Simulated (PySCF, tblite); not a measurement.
**C4H5BBrCl: geometry, infrared bands and NMR shifts**

What infrared bands and NMR shifts should C4H5BBrCl (`CCC#CB(Cl)Br`) show?

Computed with tblite 0.8.0 and PySCF 2.14.0, with density-fitted response routines of our own, on a single molecule in the gas phase. Atoms count from 0, in the outputs and in this text.

## Step 1: The molecule as given

12 atoms, charge 0, multiplicity 1; geometry from: force field or distance geometry start.

Bonds of the start (Å): C0–C1 1.51, C1–C2 1.47, C2–C3 1.20, C3–B4 1.53, B4–Cl5 1.84, B4–Br6 2.00, C0–H7 1.11, C0–H8 1.11, C0–H9 1.12, C1–H10 1.12, C1–H11 1.10.

## Step 2: Geometry optimisation with GFN2-xTB

What the job is given:

```
{"job": {"kind": "relax", "xc": "GFN2-xTB", "basis": "xTB"}, "charge": 0, "multiplicity": 1}
C     -2.020500     0.045200     0.131400
C     -0.941900    -0.995900    -0.047300
C      0.385500    -0.363000    -0.158000
C      1.454500     0.175600    -0.271700
B      2.825400     0.839200    -0.385000
Cl     4.306200    -0.170000    -0.808000
Br     2.977300     2.833100    -0.263800
H     -2.050300     0.729000    -0.745000
H     -1.844700     0.645100     1.051400
H     -3.019000    -0.456000     0.228700
H     -0.932300    -1.678700     0.841400
H     -1.139100    -1.604300    -0.948400
```

Started as:

```console
$ OMP_NUM_THREADS=1 python probes_run.py task.json out
```

One launch serves the whole session: the jobs run in the order shown.

The program printed:

```text
step      E/eV     max force
  0    -570.93364    1.996
  1    -571.00202    4.081
  2    -571.15246    1.016
  3    -571.21662    0.719
  4    -571.24020    0.464
  5    -571.24562    0.238
  6    -571.25009    0.251
  7    -571.25202    0.159
  8    -571.25373    0.094
  9    -571.25421    0.062
 10    -571.25449    0.055
 11    -571.25479    0.070
 12    -571.25513    0.061
 13    -571.25535    0.036
 14    -571.25545    0.019
 15    -571.25549    0.021
 16    -571.25553    0.018
 17    -571.25556    0.017
 18    -571.25558    0.013
 19    -571.25560    0.014
 20    -571.25562    0.016
 21    -571.25566    0.024
 22    -571.25572    0.030
 23    -571.25581    0.026
 24    -571.25589    0.027
 25    -571.25595    0.020
 26    -571.25599    0.016
 27    -571.25601    0.014
 28    -571.25604    0.014
 29    -571.25606    0.011
 30    -571.25607    0.010
 31    -571.25608    0.010
 32    -571.25609    0.010
```

Step by step:

| step | energy from step 0 (eV) | largest force (eV/Å) |
| --- | --- | --- |
| 0 | 0.0000 | 1.9963 |
| 1 | -0.0684 | 4.0810 |
| 2 | -0.2188 | 1.0160 |
| 3 | -0.2830 | 0.7186 |
| 4 | -0.3066 | 0.4640 |
| 5 | -0.3120 | 0.2384 |
| 6 | -0.3165 | 0.2508 |
| 7 | -0.3184 | 0.1588 |
| 8 | -0.3201 | 0.0935 |
| 9 | -0.3206 | 0.0619 |
| 10 | -0.3209 | 0.0546 |
| 11 | -0.3211 | 0.0702 |
| 12 | -0.3215 | 0.0611 |
| 13 | -0.3217 | 0.0357 |
| 14 | -0.3218 | 0.0192 |
| 15 | -0.3219 | 0.0207 |
| 16 | -0.3219 | 0.0181 |
| 17 | -0.3219 | 0.0175 |
| 18 | -0.3219 | 0.0127 |
| 19 | -0.3220 | 0.0142 |
| 20 | -0.3220 | 0.0158 |
| 21 | -0.3220 | 0.0240 |
| 22 | -0.3221 | 0.0301 |
| 23 | -0.3222 | 0.0265 |
| 24 | -0.3223 | 0.0272 |
| 25 | -0.3223 | 0.0199 |
| 26 | -0.3224 | 0.0155 |
| 27 | -0.3224 | 0.0141 |
| 28 | -0.3224 | 0.0142 |
| 29 | -0.3224 | 0.0110 |
| 30 | -0.3224 | 0.0102 |
| 31 | -0.3224 | 0.0102 |
| 32 | -0.3225 | 0.0095 |

Close pairs (by a distance rule), those that changed most:

| bond | before (Å) | after (Å) | change (Å) |
| --- | --- | --- | --- |
| B4–Cl5 | 1.841 | 1.726 | -0.115 |
| B4–Br6 | 2.003 | 1.892 | -0.111 |
| C0–H9 | 1.121 | 1.087 | -0.034 |
| C1–C2 | 1.475 | 1.441 | -0.033 |
| C3–B4 | 1.527 | 1.495 | -0.032 |
| C1–H10 | 1.121 | 1.095 | -0.026 |
| C0–H8 | 1.112 | 1.088 | -0.025 |
| C0–H7 | 1.112 | 1.088 | -0.024 |

The final coordinates are the input of the step that follows.

## Step 3: Harmonic vibrations with GFN2-xTB

What the job is given:

```
{"job": {"kind": "ir", "xc": "GFN2-xTB", "basis": "xTB"}, "charge": 0, "multiplicity": 1}
C     -2.017118     0.060833     0.135947
C     -0.913257    -0.983693    -0.040511
C      0.384778    -0.372875    -0.180240
C      1.466394     0.156841    -0.297435
B      2.797757     0.824142    -0.430745
Cl     4.223127    -0.095814    -0.749731
Br     2.924955     2.702751    -0.243530
H     -2.047295     0.731434    -0.719736
H     -1.841997     0.654058     1.030477
H     -2.982104    -0.432153     0.227030
H     -0.886977    -1.654576     0.823878
H     -1.107064    -1.591635    -0.929684
```

The program printed:

```text
mode    cm-1     km/mol
  1      25.6      0.16
  2      47.1      0.78
  3     104.6      0.03
  4     146.1      0.65
  5     192.6      4.46
  6     201.6      0.28
  7     330.8      5.62
  8     341.3      5.27
  9     404.3      3.64
 10     447.8     54.57
 11     485.1      0.36
 12     734.3     96.95
 13     797.2     11.96
 14     828.4    149.52
 15    1019.1     28.19
 16    1058.2      0.03
 17    1078.7      4.35
 18    1214.2     43.69
 19    1216.1      8.81
 20    1317.4     13.82
 21    1410.3      2.52
 22    1430.0      7.56
 23    1492.1      5.13
 24    1498.3      4.17
 25    2296.2    454.77
 26    2940.5     13.21
 27    2955.7     16.54
 28    3041.7     40.15
 29    3043.5     28.23
 30    3047.6     16.33
```

Which atoms move in the most intense modes:

| cm⁻¹ | km/mol | atoms |
| --- | --- | --- |
| 448 | 54.6 | B4 63 %, C3 31 % |
| 734 | 97.0 | B4 87 % |
| 828 | 149.5 | B4 40 %, C1 25 %, H9 12 % |
| 1019 | 28.2 | H9 26 %, C0 22 %, B4 13 %, C1 12 % |
| 1214 | 43.7 | H10 32 %, B4 23 %, C3 15 %, C2 15 % |
| 2296 | 454.8 | C2 52 %, C3 47 % |
| 3042 | 40.1 | H9 88 % |
| 3044 | 28.2 | H7 46 %, H8 44 % |

## Step 4: Shielding tensors: PBE0/pcSseg-1

Settings changed since step 3:

```diff
@@ -1,2 +1,2 @@
-{"job": {"kind": "ir", "xc": "GFN2-xTB", "basis": "xTB"}, "charge": 0, "multiplicity": 1}
+{"job": {"kind": "nmr", "xc": "PBE0", "basis": "pcSseg-1"}, "charge": 0, "multiplicity": 1}
 C     -2.017118     0.060833     0.135947
```

With the program's defaults for keys left out, this is: GIAO PBE0/pcSseg-1 NMR shielding, non-relativistic, gas phase.

The program printed:

```text
coarse grid: 51912 points
cycle   1  E = -3213.6337137377  dE = -3.142e-01  |g| = 7.823e-01  |ddm| = 3.888e+00
cycle   2  E = -3213.6344883753  dE = -7.746e-04  |g| = 5.323e-01  |ddm| = 8.264e-01
cycle   3  E = -3213.6783623121  dE = -4.387e-02  |g| = 1.552e-01  |ddm| = 5.029e-01
cycle   4  E = -3213.6825447235  dE = -4.182e-03  |g| = 7.867e-02  |ddm| = 1.493e-01
cycle   5  E = -3213.6839901333  dE = -1.445e-03  |g| = 1.816e-02  |ddm| = 6.781e-02
cycle   6  E = -3213.6840747138  dE = -8.458e-05  |g| = 3.155e-03  |ddm| = 2.071e-02
cycle   7  E = -3213.6840770866  dE = -2.373e-06  |g| = 8.342e-04  |ddm| = 4.611e-03
final grid: 107720 points
cycle   8  E = -3213.6841122287  dE =  8.548e-08  |g| = 1.097e-03  |ddm| = 3.045e-03
cycle   9  E = -3213.6841120233  dE =  2.054e-07  |g| = 1.458e-03  |ddm| = 3.351e-03
cycle  10  E = -3213.6841125457  dE = -5.224e-07  |g| = 8.814e-05  |ddm| = 1.866e-03
cycle  11  E = -3213.6841125473  dE = -1.627e-09  |g| = 3.602e-05  |ddm| = 8.717e-05
cycle  12  E = -3213.6841125476  dE = -2.860e-10  |g| = 9.571e-06  |ddm| = 3.209e-05
converged SCF energy = -3213.6841125476

GIAO shielding tensors (ppm)
atom      isotropic    diamagn.    paramagn.     s11        s22        s33       span
  0 C      171.008     247.707     -76.699    158.932    167.228    186.864     27.932
  1 C      169.556     249.355     -79.798    160.701    168.205    179.763     19.061
  2 C       51.515     271.393    -219.878    -24.296     -9.582    188.423    212.719
  3 C       93.185     259.877    -166.693      5.298      5.829    268.427    263.129
  4 B       53.215     194.022    -140.807     25.553     38.479     95.614     70.061
  5 Cl     643.499    1145.716    -502.217    324.032    709.571    896.893    572.861
  6 Br    2054.893    3123.134   -1068.241   1356.089   2381.205   2427.384   1071.294
  7 H       30.331      30.088       0.243     26.565     28.885     35.543      8.978
  8 H       30.311      30.250       0.061     26.541     28.831     35.561      9.019
  9 H       30.572      28.375       2.196     25.979     27.640     38.096     12.118
 10 H       29.087      29.197      -0.110     23.892     28.181     35.189     11.297
 11 H       29.085      28.855       0.230     23.793     28.228     35.234     11.441
```

It took 42 s on 1 thread of Arm Neoverse N1, shared host; peak memory 0.84 GiB.

Shifts follow as δ = σ(reference) − σ, with reference shieldings (ppm) from runs at the same level and on the same kind of geometry: 1H TMS 31.72, 13C TMS 186.9, 11B BF3·OEt2 100.1, 35Cl HCl 950, 79Br HBr 2622. The references are single molecules in the gas phase. Atoms listed in one row are averaged.

| atoms | environment | σ (ppm) | δ (ppm) | δ scaled to CDCl3 |
| --- | --- | --- | --- | --- |
| C2 | alkyne carbon | 51.5 | 135.4 | 130.2 |
| C3 | alkyne carbon | 93.2 | 93.7 | 89.6 |
| C1 | propargylic sp3 CH2 | 169.6 | 17.4 | 15.0 |
| C0 | methyl carbon | 171.0 | 15.9 | 13.6 |
| H10, H11 | hydrogen on a propargylic sp3 CH2 | 29.09 | 2.63 | 2.59 |
| H7, H8, H9 | hydrogen on a methyl carbon | 30.40 | 1.31 | 1.34 |
| B4 | boron bonded to C, Br, Cl | 53.2 | 46.9 | – |
| Cl5 | chlorine bonded to B | 643 | 306 | – |
| Br6 | bromine bonded to B | 2055 | 567 | – |

The scaled column applies a straight-line fit of computed shieldings to shifts measured in CDCl3, with any fitted terms for Cl, Br or S neighbours (root-mean-square error 0.16 ppm for H, 1.9 ppm for C).

The run also stored atomic charges by several schemes (e):

| atoms | Mulliken | IAO | Hirshfeld | ESP fit |
| --- | --- | --- | --- | --- |
| C0 | -0.28 | -0.41 | -0.11 | -0.25 |
| C1 | -0.23 | -0.27 | -0.04 | 0.16 |
| C2 | -0.07 | 0.05 | 0.01 | -0.09 |
| C3 | -0.26 | -0.20 | -0.16 | -0.20 |
| B4 | 0.48 | 0.05 | 0.13 | 0.22 |
| Cl5 | -0.16 | -0.03 | -0.06 | -0.10 |
| Br6 | -0.19 | 0.01 | -0.05 | -0.08 |

Mayer bond orders: C0–C1 1.06, C1–C2 1.09, C2–C3 2.58, C3–B4 1.12, B4–Cl5 1.14, B4–Br6 1.10.

## Step 5: Outcome

| quantity | value |
| --- | --- |
| strongest single infrared mode (GFN2-xTB) | 2296 cm⁻¹, 455 km/mol |
| zero-point energy (GFN2-xTB) | 50.2 kcal/mol |
| 13C shifts against TMS (PBE0/pcSseg-1) | 135.4, 93.7, 17.4, 15.9 ppm |
| 1H shifts against TMS (PBE0/pcSseg-1, means over atoms taken as alike) | 2.63, 1.31 ppm |
| 11B shifts against BF3·OEt2 (PBE0/pcSseg-1) | 46.9 ppm |
| 35Cl shifts against HCl (PBE0/pcSseg-1) | 306 ppm |
| 79Br shifts against HBr (PBE0/pcSseg-1) | 567 ppm |

In words: Over 32 steps the energy fell by 0.322 eV; of the close pairs, B4–Cl5 changed most, 1.841 to 1.726 Å. No mode is imaginary among the 30: a minimum at this level. The strongest single mode, at 2296 cm⁻¹, moves mainly C2 and C3. Unscaled tight-binding wavenumbers are off by several per cent, some by more. Its intensities can rank the bands wrongly. At PBE0/pcSseg-1: Shielding is most anisotropic at Br6 (span 1071 ppm, paramagnetic term -1068 ppm). Spin-orbit coupling is left out, which matters for shieldings and couplings at and beside the heavy atoms.
